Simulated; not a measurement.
I need energies of removing a hydrogen of CH₆GeOSi, SMILES O[CH]1[SiH2][GeH2]1. Use the program through its Python package. Level of theory (for the species named): B3LYP, cc-pVDZ basis, multiplicity 1.

Contents of `ch6geosi.xyz`:
```text
10

O    -0.81200    0.28310   -1.49780
C    -0.73910    0.02340   -0.15240
Si    0.30670   -1.41920    0.11240
Ge    0.90090    0.85640    0.63360
H    -1.28830    1.21370   -1.56060
H    -1.67350    0.08140    0.44160
H     1.12810   -1.88500   -1.03800
H     0.09680   -2.18170    1.33510
H     0.53600    1.32850    2.12800
H     1.62760    1.64820   -0.39910
```

`bde_ch6geosi.py`
```python
import dft as az


def energy_of(molecule, charge=0, unpaired=0):
    calc = molecule.calculation().basis(gaussian="cc-pVDZ").functional("b3lyp")
    if charge:
        calc = calc.charge(charge)
    if unpaired:
        calc = calc.spin("collinear", total=unpaired)
    report = calc.run(threads=1, backend="cpu").report
    if report["published_state_doubts"]:
        print("  doubts:", report["published_state_doubts"])
    return report["free_energy_ev"]

def without(molecule, index):
    rest = az.Crystal.molecule()
    for i, site in enumerate(molecule.cartesian_sites):
        if i != index:
            rest = rest.atom(site.symbol, site.position_ang)
    return rest

ch6geosi = az.Crystal.molecule_from_extxyz("ch6geosi.xyz")

whole = energy_of(ch6geosi, 0)
hydrogen = energy_of(az.Crystal.molecule().atom("H", (0, 0, 0)), 0, 1)
print(f"E(molecule) = {whole:.5f} eV, E(H) = {hydrogen:.5f} eV")
for index in [4, 5, 7]:
    radical = energy_of(without(ch6geosi, index), 0, 1)
    print(f"H{index}: homolysis {96.485332 * (radical + hydrogen - whole):.1f} kJ/mol")
    anion = energy_of(without(ch6geosi, index), -1)
    print(f"H{index}: loss of a proton {96.485332 * (anion - whole):.1f} kJ/mol")
```

`python bde_ch6geosi.py` gives:
```text
E(molecule) = -67575.92746 eV, E(H) = -13.63992 eV
H4: homolysis 346.0 kJ/mol
H4: loss of a proton 1580.8 kJ/mol
H5: homolysis 390.8 kJ/mol
H5: loss of a proton 1707.1 kJ/mol
H7: homolysis 354.2 kJ/mol
H7: loss of a proton 1556.5 kJ/mol
```

Caveats:
- Total energies depend on the basis set; only differences at equal settings carry meaning.
- The geometry is a force-field or estimated start, not a minimum of this method, and the basis set is short of its limit. All parts are taken at fixed geometry, without zero-point energy.
- b3lyp holds the VWN-RPA fit, as in Gaussian; the form of ORCA and Turbomole is b3lyp5.
- Anions want diffuse functions, which this basis lacks.
- It ran for 40 s on 1 thread of Arm Neoverse V2, on a shared host, peak memory 0.38 GiB.

(Lines on the test bed's own set-up are left out of the output.)
